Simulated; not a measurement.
**Ga: what a guessed cell relaxes into**

Aim: relax a trial structure of Ga and see where it ends.

Computed with an electronic-structure code (DFT PBE, scalar-relativistic, plane waves, PAW, unless a step's input says otherwise).

### 1 The structure to begin with

It takes space group P6/mmm (No. 191, hexagonal). Conventional cell: a = 4.394 Å, b = 4.394 Å, c = 14.000 Å, α = 90.00°, β = 90.00°, γ = 120.00°. Ga (site symmetry -6m2) has 3 Ga at 2.54 Å as nearest neighbours.

Structure file:

```cif
data_structure
_symmetry_space_group_name_H-M 'P6/mmm'
_symmetry_Int_Tables_number 191
_cell_length_a 4.3943
_cell_length_b 4.3943
_cell_length_c 14.0000
_cell_angle_alpha 90.000
_cell_angle_beta 90.000
_cell_angle_gamma 120.000
_cell_volume 234.12
loop_
_atom_site_label
_atom_site_type_symbol
_atom_site_symmetry_multiplicity
_atom_site_Wyckoff_symbol
_atom_site_fract_x
_atom_site_fract_y
_atom_site_fract_z
_atom_site_occupancy
Ga1 Ga 2 d 0.33333 0.66667 0.50000 1
```

A structure generator made this guess: random sheet by layer group and Wyckoff sites. The dimensions are guesses.

Only a and b are periodic; c spans vacuum, so the box's volume, pressure and space group aren't properties of the sheet.

### 2 The guess as it stands, on a coarse mesh

The input, input.yaml:

```yaml
crystal:
  lattice:
    - [4.394275, 0.0, 0.0]
    - [-2.197138, 3.805554, 0.0]
    - [0.0, 0.0, 14.0]
  atoms:
    - { symbol: Ga, position: [0.33333333, 0.66666667, 0.5] }
    - { symbol: Ga, position: [0.66666667, 0.33333333, 0.5] }
  periodic: [true, true, false]
basis:
  ecutwfc: 420
kpoints:
  mp_grid: { grid: [6, 6, 1] }
hamiltonian:
  xc: pbe
scf:
  occupations: { method: gaussian, width: 0.1 }
  lower_state_search: "off"
output:
  forces: true
  stress: true
  eigenvalues: true
```

Command:

```sh
> dft run input.yaml --threads 1 --pin off --max-ram 2048MiB --backend cpu --events-out ev --progress --plain --runs-dir out
```

The log of the run, shortened:

```text
Warning: crystal.periodic: the lattice vector that does not repeat stood 0.000° off the slab's normal, 14.000 Å along it as the deck builds it. The run solves the slab on a vector along the normal, 23.800 Å long, with every atom where it was (on the deck's vector they left 14.00 Å outside [...]
Warning: RAYON_NUM_THREADS=1 ignored (pool sized by the plan → 1); use --threads N
[...]
Pseudopotentials: kind: paw
Pseudopotential: Ga, paw, valence charge 13, recommended cutoff 420 eV (normal), Ga.paw
Functional definition: PBE
[...]
Crystal: 2 atoms, lattice volume = 397.999 Å³
Basis set: ecut = 420 eV, 7849 PW (Γ), exchange–correlation on 60×60×320 points (8 copies of the dense FFT grid, shifted against one another)
Bands: 17, of which v1, the nominal top of the filled ones, is band 13 counted from 1 (12 counted from 0)
Symmetry: 24 space group operations
Space group: P6/mmm (ITA 191), of the structure as read, at distance tolerance 7.4e-5 Å
k-points: 7 of 36
[...]
SCF iter   1: F=—  HF=-7564.782152 eV  |F-HF|=—  |Δ(HF+E_count)|=         —  Δρ=8.07e-4  dr2=8.27e-3  ethr=1.77e-3  ⟨swp⟩=7.1  Hψ=668  notcnv=0
[...]
SCF iter   7: F=-7564.779953 eV  HF=-7564.779952 eV  |F-HF|=1.10e-7  |Δ(HF+E_count)|=   3.10e-7  Δρ=1.54e-6  dr2=6.55e-9  ethr=3.85e-10  ⟨swp⟩=10.9  Hψ=695  notcnv=0
[...]
SCF converged after 7 iterations
Free energy (F): -7564.779953 eV
[...]
E sigma→0 (E₀):  -7564.772393 eV
Entropy (-TS):   -0.015120 eV (-7.560 meV/atom)
Fermi energy:    -4.192716 eV
[...]
--- Forces (eV/Å), atoms counted from 1 ---
  atom   1  Ga    -0.00000000    -0.00000000     0.00000000
  atom   2  Ga     0.00000000     0.00000000     0.00000000
[...]
--- 2D stress c σ (N/m, compression-positive) ---
       -0.613274      -0.000000       0.000000
       -0.000000      -0.613274       0.000000
        0.000000       0.000000       0.000000
  P = ½ c Tr σ = -0.6133 N/m
--- Band table (eV; the first three rows and the last of 7) ---
  k-point 0: bands = ["-19.0331", "-18.9178", "-18.9178", "-18.8523", "-18.8523", "-18.7301", "-18.7259", "-18.7259", "-18.6876", "-18.6876", "-12.2554", "-5.0626", "-3.0077", "-3.0077", "-2.9358", "-0.8580", "-0.1463"]
[...]
  ° read free of the cell's end (the report's vacuum.weakly_bound_levels)
```

Wall time 3.3 s (1 thread of Arm Neoverse V2, shared host); peak memory 0.46 GiB.

From the probe: largest force 0.00 eV/Å, gap on this mesh none (metal). A cheap, loose relaxation comes first.

### 3 A loose first relaxation

input.yaml, as its differences from that of step 2:

```diff
@@ -22 +22,6 @@
   eigenvalues: true
+relax:
+  adjacent_minimum: "off"
+  f_tol: 0.04
+  max_steps: 70
+  cell: { stress_2d_tol: 0.16 }
```

Command:

```sh
> dft run input.yaml --threads 1 --pin off --max-ram 2048MiB --backend cpu --events-out ev --progress --plain --runs-dir out
```

The log of the run:

```text
Warning: crystal.periodic: the lattice vector that does not repeat stood 0.000° off the slab's normal, 14.000 Å along it as the deck builds it. The run solves the slab on a vector along the normal, 23.800 Å long, with every atom where it was (on the deck's vector they left 14.00 Å outside them, and the widest stretch free of ions among them is 0.00 Å). A fractional position that the run reports is one of the run's cell, which starts as this one, and not of the deck's: it goes into a deck with that cell's vectors. The slab on that cell runs as it stands in a deck that lists each atom with its symbol and moment, types crystal.periodic and leaves out crystal.checkpoint, crystal.saddle_side, crystal.structure_sha256, crystal.space_group, crystal.setting, crystal.reduce_to_primitive, crystal.supercell, crystal.defects and each atom's wyckoff. Where those keys changed the vectors of the plane, lay the indices of each lattice_plane and lattice_line anew on these rows. Along the normal they count this vector already. An outside_sphere can name other atoms there (type this run's as sites). In the order of the run's atom list the slab is: crystal.lattice: [[4.394275, 0.0, 0.0], [-2.197138, 3.805554, 0.0], [0.0, -0.0, 23.8]]; position: [0.33333333, 0.6666666699999999, 0.2941176470588235]; position: [0.66666667, 0.33333332999999987, 0.2941176470588235];
Warning: RAYON_NUM_THREADS=1 ignored (pool sized by the plan → 1); use --threads N
crystal.periodic: the lattice vector that does not repeat stood 0.000° off the slab's normal, 14.000 Å along it as the deck builds it. The run solves the slab on a vector along the normal, 23.800 Å long, with every atom where it was (on the deck's vector they left 14.00 Å outside them, and the widest stretch free of ions among them is 0.00 Å). A fractional position that the run reports is one of the run's cell, which starts as this one, and not of the deck's: it goes into a deck with that cell's vectors. The slab on that cell runs as it stands in a deck that lists each atom with its symbol and moment, types crystal.periodic and leaves out crystal.checkpoint, crystal.saddle_side, crystal.structure_sha256, crystal.space_group, crystal.setting, crystal.reduce_to_primitive, crystal.supercell, crystal.defects and each atom's wyckoff. Where those keys changed the vectors of the plane, lay the indices of each lattice_plane and lattice_line anew on these rows. Along the normal they count this vector already. An outside_sphere can name other atoms there (type this run's as sites). In the order of the run's atom list the slab is: crystal.lattice: [[4.394275, 0.0, 0.0], [-2.197138, 3.805554, 0.0], [0.0, -0.0, 23.8]]; position: [0.33333333, 0.6666666699999999, 0.2941176470588235]; position: [0.66666667, 0.33333332999999987, 0.2941176470588235];
Engine: dft, aarch64-unknown-linux-gnu
Pseudopotentials: kind: paw
Pseudopotential: Ga, paw, valence charge 13, recommended cutoff 420 eV (normal), Ga.paw
Functional definition: PBE
  parameter kappa = 0.804
  parameter beta = 0.06672455060314922
  exchange = pbe_x(kappa = kappa, mu = beta*pi^2/3)
  correlation = pbe_c(beta = beta)
Crystal: 2 atoms, lattice volume = 397.999 Å³
Basis set: ecut = 420 eV, 7849 PW (Γ), exchange–correlation on 60×60×320 points (8 copies of the dense FFT grid, shifted against one another)
Bands: 17, of which v1, the nominal top of the filled ones, is band 13 counted from 1 (12 counted from 0)
Symmetry: 24 space group operations
Space group: P6/mmm (ITA 191), of the structure as read, at distance tolerance 7.4e-5 Å
k-points: 7 of 36
Non-local potential: Ga, projectors of the file, l = 0: 2, l = 1: 2, l = 2: 3, l = 3: 1
PAW form: soft (Blöchl's): semilocal exchange-correlation on the pseudo side does not see the compensation charge
PAW one-centre angular grid: Ga, 590 points (default); XC on 64 Gauss nodes
Initial density: superposition of atomic densities (neutral atoms: chi_scale 0, normalization atom), corrected by the library's trained network
Initial wavefunctions: pseudopotential atomic-orbital guess
Functional: x = pbe(κ = 0.804, μ = 0.2195149727645171), c = pbe(β = 0.06672455060314922)
SCF iter   1: F=—  HF=-7564.782151 eV  |F-HF|=—  |Δ(HF+E_count)|=         —  Δρ=8.07e-4  dr2=8.27e-3  ethr=1.77e-3  ⟨swp⟩=7.1  Hψ=668  notcnv=0
preconditioner: auto → LDOS  [metal: Δε(μ)=0.050 eV  Ē_g=15.279 eV  σ=0.100 eV  W_gap=0.27  n_scr=30 (ndim 8)  ℏωp=9.5 eV  f_vac=0.796  D(μ)=3.48/eV (n_scr^D=8)  β→1.0]
SCF iter   2: F=—  HF=-7564.779082 eV  |F-HF|=—  |Δ(HF+E_count)|=   3.07e-3  Δρ=4.11e-4  dr2=6.67e-4  ethr=3.18e-5  ⟨swp⟩=2.9  Hψ=297  notcnv=0  defer=1
SCF iter   3: F=—  HF=-7564.780005 eV  |F-HF|=—  |Δ(HF+E_count)|=   9.23e-4  Δρ=2.10e-4  dr2=2.62e-4  ethr=2.57e-6  ⟨swp⟩=2.3  Hψ=233  notcnv=0  defer=1
SCF iter   4: F=—  HF=-7564.779986 eV  |F-HF|=—  |Δ(HF+E_count)|=   1.89e-5  Δρ=1.64e-4  dr2=6.81e-5  ethr=1.01e-6  ⟨swp⟩=2.6  Hψ=214  notcnv=0  defer=1
SCF iter   5: F=—  HF=-7564.779951 eV  |F-HF|=—  |Δ(HF+E_count)|=   3.52e-5  Δρ=2.83e-5  dr2=3.74e-6  ethr=2.62e-7  ⟨swp⟩=2.0  Hψ=214  notcnv=0  defer=1
SCF iter   6: F=—  HF=-7564.779952 eV  |F-HF|=—  |Δ(HF+E_count)|=   1.13e-6  Δρ=9.97e-6  dr2=3.19e-7  ethr=1.44e-8  ⟨swp⟩=3.0  Hψ=248  notcnv=0  defer=1
SCF iter   7: F=-7564.779953 eV  HF=-7564.779952 eV  |F-HF|=1.14e-7  |Δ(HF+E_count)|=   3.03e-7  Δρ=1.59e-6  dr2=6.87e-9  ethr=3.85e-10  ⟨swp⟩=11.0  Hψ=690  notcnv=0
SCF 1 converged in 7 iterations: F = -7564.779953 eV  dr2 = 6.87e-9
relax step   1: F+E_penalty+E_count = -7564.77995254 eV  Δ(F+E_penalty+E_count) = +0.000e0 eV  max|allowed force component| = 7.401e-17 eV/Å  Δτ_max = 0.0000 Å  P = -0.613 N/m  Ω = 397.999 Å³  fix = [c, alpha, beta]  reactions: c +0.000 N/m  (7 SCF iters, dr2 threshold 1.00e-7 eV, accepted)
Crystal: 2 atoms, lattice volume = 393.022 Å³
Basis set: ecut = 420 eV, 7741 PW (Γ), exchange–correlation on 60×60×320 points (8 copies of the dense FFT grid, shifted against one another)
Initial density: handed on by an earlier stage of this run
Initial wavefunctions: those handed on with the density
iter 1 solved again at ethr=3.90e-7 eV; its pass at ethr=3.10e-3 eV (dr2=1.02e-4 eV) is discarded
SCF iter   1: F=—  HF=-7564.786744 eV  |F-HF|=—  |Δ(HF+E_count)|=         —  Δρ=1.62e-4  dr2=9.48e-5  ethr=3.90e-7  ⟨swp⟩=3.0  Hψ=818  notcnv=0
preconditioner: auto → LDOS  [insulator: Δε(μ)=0.114 eV  Ē_g=15.229 eV  σ=0.100 eV  W_gap=0.56  n_scr=30 (ndim 8)  ℏωp=9.6 eV  f_vac=0.798  D(μ)=2.77/eV (n_scr^D=8)  ε∞_Penn≈1.4  β→1.0]
SCF iter   2: F=—  HF=-7564.786719 eV  |F-HF|=—  |Δ(HF+E_count)|=   2.59e-5  Δρ=1.21e-4  dr2=3.62e-5  ethr=3.65e-7  ⟨swp⟩=2.0  Hψ=209  notcnv=0
SCF iter   3: F=—  HF=-7564.786716 eV  |F-HF|=—  |Δ(HF+E_count)|=   2.39e-6  Δρ=5.53e-5  dr2=7.70e-6  ethr=1.39e-7  ⟨swp⟩=2.1  Hψ=211  notcnv=0
SCF iter   4: F=—  HF=-7564.786719 eV  |F-HF|=—  |Δ(HF+E_count)|=   2.74e-6  Δρ=2.00e-5  dr2=1.37e-6  ethr=2.96e-8  ⟨swp⟩=2.0  Hψ=202  notcnv=0
SCF iter   5: F=-7564.786722 eV  HF=-7564.786722 eV  |F-HF|=2.57e-7  |Δ(HF+E_count)|=   2.86e-6  Δρ=4.27e-6  dr2=8.99e-8  ethr=7.69e-10  ⟨swp⟩=7.6  Hψ=797  notcnv=0
SCF 2 converged in 5 iterations: F = -7564.786722 eV  dr2 = 8.99e-8
relax step   2: F+E_penalty+E_count = -7564.78672203 eV  Δ(F+E_penalty+E_count) = -6.769e-3 eV  max|allowed force component| = 8.327e-17 eV/Å  Δτ_max = 0.0000 Å  P = -0.403 N/m  Ω = 393.022 Å³  energy of the carried Pulay correction = +1.153e-4 eV  fix = [c, alpha, beta]  reactions: c +0.000 N/m  (5 SCF iters, dr2 threshold 2.00e-7 eV, accepted)
Crystal: 2 atoms, lattice volume = 383.770 Å³
Basis set: ecut = 420 eV, 7501 PW (Γ), exchange–correlation on 60×60×320 points (8 copies of the dense FFT grid, shifted against one another)
iter 1 solved again at ethr=1.54e-6 eV; its pass at ethr=3.10e-3 eV (dr2=4.01e-4 eV) is discarded
SCF iter   1: F=—  HF=-7564.791444 eV  |F-HF|=—  |Δ(HF+E_count)|=         —  Δρ=3.37e-4  dr2=4.34e-4  ethr=1.54e-6  ⟨swp⟩=2.0  Hψ=849  notcnv=0
preconditioner: auto → LDOS  [insulator: Δε(μ)=0.155 eV  Ē_g=15.302 eV  σ=0.100 eV  W_gap=0.70  n_scr=30 (ndim 8)  ℏωp=9.7 eV  f_vac=0.798  D(μ)=2.25/eV (n_scr^D=6)  ε∞_Penn≈1.4  β→1.0]
SCF iter   2: F=—  HF=-7564.791349 eV  |F-HF|=—  |Δ(HF+E_count)|=   9.43e-5  Δρ=2.34e-4  dr2=1.39e-4  ethr=1.54e-6  ⟨swp⟩=2.0  Hψ=214  notcnv=0
SCF iter   3: F=—  HF=-7564.791347 eV  |F-HF|=—  |Δ(HF+E_count)|=   2.16e-6  Δρ=1.20e-4  dr2=3.38e-5  ethr=5.36e-7  ⟨swp⟩=2.0  Hψ=210  notcnv=0
SCF iter   4: F=—  HF=-7564.791341 eV  |F-HF|=—  |Δ(HF+E_count)|=   6.01e-6  Δρ=4.75e-5  dr2=6.88e-6  ethr=1.30e-7  ⟨swp⟩=2.0  Hψ=205  notcnv=0
SCF iter   5: F=—  HF=-7564.791343 eV  |F-HF|=—  |Δ(HF+E_count)|=   1.82e-6  Δρ=1.16e-5  dr2=5.19e-7  ethr=2.65e-8  ⟨swp⟩=2.0  Hψ=212  notcnv=0
SCF iter   6: F=-7564.791343 eV  HF=-7564.791343 eV  |F-HF|=1.04e-10  |Δ(HF+E_count)|=   2.35e-7  Δρ=1.88e-6  dr2=1.33e-8  ethr=7.69e-10  ⟨swp⟩=10.4  Hψ=698  notcnv=0
SCF 3 converged in 6 iterations: F = -7564.791343 eV  dr2 = 1.33e-8
relax step   3: F+E_penalty+E_count = -7564.79134321 eV  Δ(F+E_penalty+E_count) = -4.621e-3 eV  max|allowed force component| = 1.110e-16 eV/Å  Δτ_max = 0.0000 Å  P = +0.055 N/m  Ω = 383.770 Å³  energy of the carried Pulay correction = +3.336e-4 eV  fix = [c, alpha, beta]  reactions: c +0.000 N/m  (6 SCF iters, dr2 threshold 2.00e-7 eV, accepted)
Initial wavefunctions: pseudopotential atomic-orbital guess (no wavefunctions were taken with the density)
iter 1 solved again at ethr=1.16e-7 eV; its pass at ethr=3.10e-3 eV (dr2=3.02e-5 eV) is discarded
SCF iter   1: F=—  HF=-7564.791021 eV  |F-HF|=—  |Δ(HF+E_count)|=         —  Δρ=1.54e-5  dr2=3.35e-7  ethr=1.16e-7  ⟨swp⟩=5.0  Hψ=1162  notcnv=0
preconditioner: auto → LDOS  [insulator: Δε(μ)=0.162 eV  Ē_g=15.310 eV  σ=0.100 eV  W_gap=0.72  n_scr=30 (ndim 8)  ℏωp=9.7 eV  f_vac=0.798  D(μ)=2.17/eV (n_scr^D=6)  ε∞_Penn≈1.4  β→1.0]
SCF iter   2: F=—  HF=-7564.790985 eV  |F-HF|=—  |Δ(HF+E_count)|=   3.59e-5  Δρ=1.23e-5  dr2=2.84e-7  ethr=1.29e-9  ⟨swp⟩=2.6  Hψ=217  notcnv=0
SCF iter   3: F=—  HF=-7564.790985 eV  |F-HF|=—  |Δ(HF+E_count)|=   2.78e-7  Δρ=7.56e-6  dr2=1.33e-7  ethr=1.09e-9  ⟨swp⟩=2.3  Hψ=217  notcnv=0
SCF iter   4: F=—  HF=-7564.790984 eV  |F-HF|=—  |Δ(HF+E_count)|=   1.24e-7  Δρ=2.54e-6  dr2=1.51e-8  ethr=5.10e-10  ⟨swp⟩=2.4  Hψ=255  notcnv=0
SCF iter   5: F=—  HF=-7564.790984 eV  |F-HF|=—  |Δ(HF+E_count)|=   1.49e-8  Δρ=5.18e-7  dr2=7.92e-10  ethr=5.82e-11  ⟨swp⟩=2.6  Hψ=242  notcnv=0
SCF iter   6: F=-7564.790984 eV  HF=-7564.790984 eV  |F-HF|=1.26e-10  |Δ(HF+E_count)|=  4.58e-10  Δρ=9.29e-8  dr2=2.14e-11  ethr=1.00e-12  ⟨swp⟩=9.3  Hψ=675  notcnv=0
SCF 4 converged in 6 iterations: F = -7564.790984 eV  dr2 = 2.14e-11
relax step   4: F+E_penalty+E_count = -7564.79098439 eV  Δ(F+E_penalty+E_count) = +3.588e-4 eV  max|allowed force component| = 6.476e-17 eV/Å  Δτ_max = 0.0000 Å  P = +0.057 N/m  Ω = 383.770 Å³  fix = [c, alpha, beta]  reactions: c +0.000 N/m  stress off target by 5.67e-2 N/m on what of the cell is left free  SCF on the basis re-selected at this cell (its energy is not comparable with the rows above)  (6 SCF iters)
basis re-selected at this cell: Δ(F+E_penalty+E_count) = +3.588e-4 eV, ΔP = +0.002 N/m vs the last step (what re-selecting the basis moved, of the pressure what is left beyond the Pulay correction that the steps carried, after the strain that the cell walked since its last selection, with what the two solves' SCF thresholds leave and, on support functions, any second-order correction that the steps lacked; it is no measure of the basis error at this ecutwfc). This SCF's stress stands 5.67e-2 N/m from its target on what of the cell is left free (relax.cell.stress_2d_tol is 1.60e-1 N/m) and its largest allowed force component is 6.48e-17 eV/Å (relax.f_tol is 4.00e-2 eV/Å): within both
SCF converged after 6 iterations
Free energy (F): -7564.790984 eV
Harris-Foulkes:  -7564.790984 eV  (|F-HF|=1.26e-10)
Internal energy: -7564.780122 eV  (E = F + TS)
E sigma→0 (E₀):  -7564.785553 eV
Entropy (-TS):   -0.010862 eV (-5.431 meV/atom)
Fermi energy:    -4.257743 eV
--- Per-component energies (eV) ---
  E_band       = -424.973585
  E_kinetic    = 228.152014
  E_local      = -24561.054571  (includes V_loc(G=0)·N_el)
  E_nonlocal   = 842.622650
  E_hartree    = 11993.614555
  E_xc         = -137.150111
  E_vxc        = -113.912424  (∫ρ·V_xc dr)
  E_paw        = -3969.171046  (= ΣΔE_a)
  E_vpaw       = -808.009544  (= ΣTr[D̂ρ^β])
  E_aug_tail   = -0.000216  (compensation charges beyond the density's cutoff)
  E_ewald      = 8038.206603
  E_smearing   = -0.010862  (= −TS)
  E_closure    = 0.000000  (closes the sum)
  Σ components = -7564.790984   (vs F -7564.790984, Δ=0.00e0)
--- Forces (eV/Å), atoms counted from 1 ---
  atom   1  Ga     0.00000000     0.00000000     0.00000000
  atom   2  Ga     0.00000000    -0.00000000     0.00000000
  max |Σ_I F_I| component: 5.55e-17 eV/Å
--- 2D stress c σ (N/m, compression-positive) ---
        0.056720       0.000000       0.000000
        0.000000       0.056720       0.000000
        0.000000       0.000000       0.000000
  P = ½ c Tr σ = 0.0567 N/m
--- Band table (eV; the first three rows and the last of 7) ---
  k-point 0: bands = ["-19.1042", "-18.9771", "-18.9771", "-18.9217", "-18.9217", "-18.7587", "-18.7587", "-18.7581", "-18.7393", "-18.7393", "-12.4822", "-5.2080", "-2.9701", "-2.9701", "-2.5498", "-0.8861", "-0.1562"]
  k-point 1: bands = ["-19.0990", "-18.9836", "-18.9753", "-18.9748", "-18.9686", "-18.7706", "-18.7602", "-18.7526", "-18.6837", "-18.6751", "-12.2136", "-5.3822", "-4.9214", "-3.4903", "-1.0053 (-1.0053°)", "-0.5748", "0.1367"]
  k-point 2: bands = ["-19.0983", "-19.0412", "-19.0307", "-18.9958", "-18.9483", "-18.7977", "-18.7722", "-18.7412", "-18.6053", "-18.5878", "-11.4336", "-7.7069", "-4.2025", "-4.1044", "-1.3920", "-0.4449", "0.3163"]
  k-point 6: bands = ["-19.1492", "-19.0410", "-19.0410", "-19.0156", "-18.8738", "-18.8738", "-18.7253", "-18.7060", "-18.7060", "-18.4676", "-9.7205", "-9.7205", "-6.1460", "-2.3583", "-2.3583", "1.0752", "2.4705"]
  ° read free of the cell's end (the report's vacuum.weakly_bound_levels)
--- Relaxed structure (3 steps of the walk, 3 accepted, 1 SCFs on fresh bases) ---
  F+E_penalty+E_count = -7564.79098439 eV   max|allowed force component| = 6.476e-17 eV/Å   (the final SCF, on the basis selected at the relaxed cell)
  cell:  # Å, volume = 383.7696 Å³
    - [4.315007041370232, 2.834677395779191e-7, 0.0]
    - [-2.1575037661753798, 3.7369055736014816, 0.0]
    - [0.0, 0.0, 23.8]
  atoms:
    - { symbol: Ga, position: [0.33333333333333326, 0.6666666666666665, 0.29411764705882354] }
    - { symbol: Ga, position: [0.6666666666666665, 0.33333333333333315, 0.29411764705882354] }
```

It took 14 s on 1 thread of Arm Neoverse V2, shared host; peak memory 0.48 GiB.

The steps of the relaxation:

| step | energy from step 1 (eV/cell) | largest force component (eV/Å) | area (Å²) |
| --- | --- | --- | --- |
| 1 | 0.0000 | 0.0000 | 16.723 |
| 2 | -0.0068 | 0.0000 | 16.514 |
| 3 | -0.0114 | 0.0000 | 16.125 |
| 4 | -0.0110 | 0.0000 | 16.125 |

Step 1 is the start. The plane-wave basis is chosen anew at step 4, where the geometry repeats and the energy can jump. The program itself set the box along c to 23.8 Å, to cut off the images.

|  | before | after |
| --- | --- | --- |
| a (Å) | 4.394 | 4.315 |
| b (Å) | 4.394 | 4.315 |
| γ (°) | 120.0 | 120.0 |
| area (Å²/atom) | 8.36 | 8.06 |
| thickness between outermost nuclei (Å) | 0.00 | 0.00 |
| shortest distance (Å) | 2.537 | 2.491 |
| layer group | p6/mmm (No. 80) | p6/mmm (No. 80) |

[end of part 1 of 2]
